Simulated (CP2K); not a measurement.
# BCl2F (SMILES FB(Cl)Cl): HF-D4/TZVP-MOLOPT-PBE0-GTH (core potential, admm exchange OPTX, admm type ADMM2, ngrids 4)

What is the energy difference between two shapes of BCl2F at HF-D4/TZVP-MOLOPT-PBE0-GTH (core potential, admm exchange OPTX, admm type ADMM2, ngrids 4)? 

Program for the calculation: CP2K 2026.2.

3 further runs of the same task are left out: 3 set aside as unsound or not needed.

**1. The molecule**

BCl2F has 4 atoms, charge 0, and is taken as a singlet. SMILES: `FB(Cl)Cl`. The shape is that of a GFN2-xTB optimisation.

Bond lengths: B1–Cl2 1.712 Å, B1–Cl3 1.712 Å, B1–F4 1.323 Å. Angles: Cl2–B1–Cl3 123.6°, Cl2–B1–F4 118.2°, Cl3–B1–F4 118.2°.

**2. The energy at HF-D4/TZVP-MOLOPT-PBE0-GTH (core potential, admm exchange OPTX, admm type ADMM2, ngrids 4)**

The input, run.inp:

```
&GLOBAL
  PROJECT run
  RUN_TYPE ENERGY
  PRINT_LEVEL MEDIUM
&END GLOBAL
&FORCE_EVAL
  METHOD QUICKSTEP
  &DFT
    BASIS_SET_FILE_NAME BASIS_MOLOPT_UZH
    BASIS_SET_FILE_NAME BASIS_ADMM_UZH
    POTENTIAL_FILE_NAME POTENTIAL_UZH
    CHARGE 0
    MULTIPLICITY 1
    &QS
      METHOD GPW
      EPS_DEFAULT 1.0E-10
    &END QS
    &MGRID
      CUTOFF 350
      REL_CUTOFF 40
      NGRIDS 4
    &END MGRID
    &POISSON
      PERIODIC NONE
      POISSON_SOLVER MULTIPOLE
    &END POISSON
    &SCF
      SCF_GUESS ATOMIC
      EPS_SCF 5.0E-07
      MAX_SCF 40
      &OT ON
        MINIMIZER DIIS
        PRECONDITIONER FULL_SINGLE_INVERSE
      &END OT
      &OUTER_SCF
        EPS_SCF 5.0E-07
        MAX_SCF 8
      &END OUTER_SCF
    &END SCF
    &XC
      &XC_FUNCTIONAL NONE
      &END XC_FUNCTIONAL
      &HF
        FRACTION 1
        &SCREENING
          EPS_SCHWARZ 1.0E-09
          SCREEN_ON_INITIAL_P F
        &END SCREENING
        &INTERACTION_POTENTIAL
          POTENTIAL_TYPE COULOMB
        &END INTERACTION_POTENTIAL
        &MEMORY
          MAX_MEMORY 1050
        &END MEMORY
      &END HF
      &VDW_POTENTIAL
        POTENTIAL_TYPE PAIR_POTENTIAL
        &PAIR_POTENTIAL
          TYPE DFTD4
          REFERENCE_FUNCTIONAL HF
        &END PAIR_POTENTIAL
      &END VDW_POTENTIAL
    &END XC
    &AUXILIARY_DENSITY_MATRIX_METHOD
      ADMM_TYPE ADMM2
      EXCH_CORRECTION_FUNC OPTX
    &END AUXILIARY_DENSITY_MATRIX_METHOD
    &PRINT
      &MOMENTS
        PERIODIC F
        REFERENCE COM
        MAX_MOMENT 1
      &END MOMENTS
      &MO_CUBES
        NLUMO 5
        NHOMO -1
        WRITE_CUBE F
      &END MO_CUBES
      &HIRSHFELD OFF
      &END HIRSHFELD
    &END PRINT
  &END DFT
  &SUBSYS
    &CELL
      ABC [angstrom] 9.6 9.6 7
      PERIODIC NONE
    &END CELL
    &COORD
      SCALED T
      B    0.45660938   0.48248594   0.50016286
      Cl   0.63467708   0.47379531   0.50219571
      Cl   0.36532292   0.63564635   0.49780429
      F    0.38561146   0.36435365   0.50076286
    &END COORD
    &KIND B
      BASIS_SET ORB TZVP-MOLOPT-PBE0-GTH-q3
      BASIS_SET AUX_FIT admm-dzp-q3
      POTENTIAL GTH-PBE0-q3
    &END KIND
    &KIND Cl
      BASIS_SET ORB TZVP-MOLOPT-PBE0-GTH-q7
      BASIS_SET AUX_FIT admm-dzp-q7
      POTENTIAL GTH-PBE0-q7
    &END KIND
    &KIND F
      BASIS_SET ORB TZVP-MOLOPT-PBE0-GTH-q7
      BASIS_SET AUX_FIT admm-dzp-q7
      POTENTIAL GTH-PBE0-q7
    &END KIND
  &END SUBSYS
&END FORCE_EVAL
```

Launch:

```console
$ OMP_NUM_THREADS=1 cp2k.psmp -i run.inp -o run.out
```

Log:

```text
CP2K| version string:                                       CP2K version 2026.2
[...]
 GLOBAL| Method name                                                        CP2K
[...]
 GLOBAL| Run type                                                         ENERGY
[...]
 DFT| Spin restricted Kohn-Sham (RKS) calculation                            RKS
 DFT| Multiplicity                                                             1
[...]
 DFT| Charge                                                                   0
[...]
 QS| Method:                                                                 GPW
[...]
 QS| Density cutoff [a.u.]:                                                175.0
[...]
 QS| Relative density cutoff [a.u.]:                                        20.0
[...]
                             - Atoms:                                          4
[...]
                             - Spherical basis functions:                     68
[...]
 Number of electrons:                                                         24
[...]
     1 OT DIIS     0.80E-01    1.5     0.16312410       -54.4394491375 -5.44E+01
[...]
    24 OT DIIS     0.80E-01    0.9     0.00000050       -56.1946931607 -6.01E-11
  *** SCF run converged in    24 steps ***
[...]
  Overlap energy of the core charge distribution:               0.00000053696589
  Self energy of the core charge distribution:               -138.86445655612192
  Core Hamiltonian energy:                                     35.20974903117110
  Hartree energy:                                              58.05678257168950
  Exchange-correlation energy:                                 -0.38072655308017
  Hartree-Fock Exchange energy:                               -10.20304683090536
  Dispersion energy:                                           -0.01299536037925
  Total energy:                                               -56.19469316066021
[...]
                     Mulliken Population Analysis
 #  Atom  Element  Kind  Atomic population                           Net charge
       1     B        1          2.209054                              0.790946
       2     Cl       2          7.219841                             -0.219841
       3     Cl       2          7.220760                             -0.220760
       4     F        3          7.350345                             -0.350345
 # Total charge                             24.000000                 -0.000000
[...]
  Dipole moment [Debye]
    X=  0.2738957E+00 Y=  0.4367387E+00 Z= -0.3885955E-02  Total=      0.5155334
[...]
 HOMO - LUMO gap [eV] :   15.429159
 ENERGY| Total FORCE_EVAL ( QS ) energy [hartree]            -56.194693160660208
[...]
```

Run time: 23 s. Hardware: 1 thread of Arm Neoverse V1, shared host; peak memory 0.62 GiB.

**3. The distorted shape**

The input, gas.inp:

```
&GLOBAL
   PROJECT_NAME gas
   RUN_TYPE ENERGY
   PRINT_LEVEL MEDIUM
&END GLOBAL

&FORCE_EVAL
   METHOD QUICKSTEP
   &DFT
      BASIS_SET_FILE_NAME BASIS_MOLOPT_UZH
      BASIS_SET_FILE_NAME BASIS_ADMM_UZH
      POTENTIAL_FILE_NAME POTENTIAL_UZH
      &QS
         METHOD GPW
         EPS_DEFAULT 1.0E-10
      &END QS
      &MGRID
         CUTOFF 350
         REL_CUTOFF 40
         NGRIDS 4
      &END MGRID
      &POISSON
         PERIODIC NONE
         POISSON_SOLVER MULTIPOLE
      &END POISSON
      &SCF
         SCF_GUESS ATOMIC
         EPS_SCF 5.0E-07
         MAX_SCF 40
         &OT
            MINIMIZER DIIS
            PRECONDITIONER FULL_SINGLE_INVERSE
         &END OT
         &OUTER_SCF
            EPS_SCF 5.0E-07
            MAX_SCF 8
         &END OUTER_SCF
      &END SCF
      &XC
         &XC_FUNCTIONAL NONE
         &END XC_FUNCTIONAL
         &HF
            FRACTION 1
            &SCREENING
               EPS_SCHWARZ 1.0E-09
            &END SCREENING
            &MEMORY
               MAX_MEMORY 1050
            &END MEMORY
         &END HF
         &VDW_POTENTIAL
            POTENTIAL_TYPE PAIR_POTENTIAL
            &PAIR_POTENTIAL
               TYPE DFTD4
               REFERENCE_FUNCTIONAL HF
            &END PAIR_POTENTIAL
         &END VDW_POTENTIAL
      &END XC
      &AUXILIARY_DENSITY_MATRIX_METHOD
         ADMM_TYPE ADMM2
         EXCH_CORRECTION_FUNC OPTX
      &END AUXILIARY_DENSITY_MATRIX_METHOD
      &PRINT
         &MOMENTS
            PERIODIC F
            REFERENCE COM
            MAX_MOMENT 1
         &END MOMENTS
         &MO_CUBES
            NLUMO 5
            NHOMO -1
            WRITE_CUBE F
         &END MO_CUBES
         &HIRSHFELD OFF
         &END HIRSHFELD
      &END PRINT
   &END DFT
   &SUBSYS
      &CELL
         ABC 9.6 9.6 7
         PERIODIC NONE
      &END CELL
      &COORD
         SCALED T
         B    0.46167026   0.48230589   0.49685500
         Cl   0.63398151   0.47878859   0.50314500
         Cl   0.36601849   0.63572036   0.50068986
         F    0.38824693   0.36427964   0.49978914
      &END COORD
      &KIND B
         BASIS_SET ORB TZVP-MOLOPT-PBE0-GTH-q3
         BASIS_SET AUX_FIT admm-dzp-q3
         POTENTIAL GTH-PBE0-q3
      &END KIND
      &KIND Cl
         BASIS_SET ORB TZVP-MOLOPT-PBE0-GTH-q7
         BASIS_SET AUX_FIT admm-dzp-q7
         POTENTIAL GTH-PBE0-q7
      &END KIND
      &KIND F
         BASIS_SET ORB TZVP-MOLOPT-PBE0-GTH-q7
         BASIS_SET AUX_FIT admm-dzp-q7
         POTENTIAL GTH-PBE0-q7
      &END KIND
   &END SUBSYS
&END FORCE_EVAL
```

Launch:

```console
$ OMP_NUM_THREADS=1 cp2k.psmp -i gas.inp > gas.out 2>&1
```

Log:

```text
CP2K| version string:                                       CP2K version 2026.2
[...]
 GLOBAL| Method name                                                        CP2K
[...]
 GLOBAL| Run type                                                         ENERGY
[...]
 DFT| Spin restricted Kohn-Sham (RKS) calculation                            RKS
 DFT| Multiplicity                                                             1
[...]
 DFT| Charge                                                                   0
[...]
 QS| Method:                                                                 GPW
[...]
 QS| Density cutoff [a.u.]:                                                175.0
[...]
 QS| Relative density cutoff [a.u.]:                                        20.0
[...]
                             - Atoms:                                          4
[...]
                             - Spherical basis functions:                     68
[...]
 Number of electrons:                                                         24
[...]
     1 OT DIIS     0.80E-01    1.5     0.16312162       -54.3845108104 -5.44E+01
[...]
    24 OT DIIS     0.80E-01    0.9     0.00000036       -56.1910885470 -2.82E-11
  *** SCF run converged in    24 steps ***
[...]
  Overlap energy of the core charge distribution:               0.00000066654408
  Self energy of the core charge distribution:               -138.86445655612192
  Core Hamiltonian energy:                                     35.23768057575922
  Hartree energy:                                              58.03970959277430
  Exchange-correlation energy:                                 -0.38035392427076
  Hartree-Fock Exchange energy:                               -10.21057647260228
  Dispersion energy:                                           -0.01309242904700
  Total energy:                                               -56.19108854696438
[...]
                     Mulliken Population Analysis
 #  Atom  Element  Kind  Atomic population                           Net charge
       1     B        1          2.214382                              0.785618
       2     Cl       2          7.183094                             -0.183094
       3     Cl       2          7.241847                             -0.241847
       4     F        3          7.360676                             -0.360676
 # Total charge                             24.000000                 -0.000000
[...]
  Dipole moment [Debye]
    X=  0.7709769E+00 Y=  0.2841250E+00 Z= -0.8161267E-01  Total=      0.8257076
[...]
 HOMO - LUMO gap [eV] :   15.397224
 ENERGY| Total FORCE_EVAL ( QS ) energy [hartree]            -56.191088546964380
[...]
```

Wall time 24 s (1 thread of Arm Neoverse V1, shared host); peak memory 0.62 GiB.

**4. Results**

Level: HF-D4/TZVP-MOLOPT-PBE0-GTH (core potential, admm exchange OPTX, admm type ADMM2, ngrids 4).

| quantity | value |
| --- | --- |
| first shape: total energy | -56.19469 Eh |
| first shape: dipole moment | 0.52 D |
| first shape: HOMO energy | -12.97 eV |
| first shape: LUMO energy | 2.46 eV |
| first shape: HOMO–LUMO gap | 15.43 eV |
| first shape: dispersion energy | -34.12 kJ/mol |
| distorted shape: total energy | -56.19109 Eh |
| distorted shape: dipole moment | 0.83 D |
| distorted shape: HOMO energy | -12.93 eV |
| distorted shape: LUMO energy | 2.47 eV |
| distorted shape: HOMO–LUMO gap | 15.40 eV |
| distorted shape: dispersion energy | -34.37 kJ/mol |
| energy change with the atoms displaced | 0.098 eV |

With the atoms displaced the energy rises by 0.10 eV (2.3 kcal/mol). The first shape isn't relaxed at this level, so the change isn't measured from a minimum.
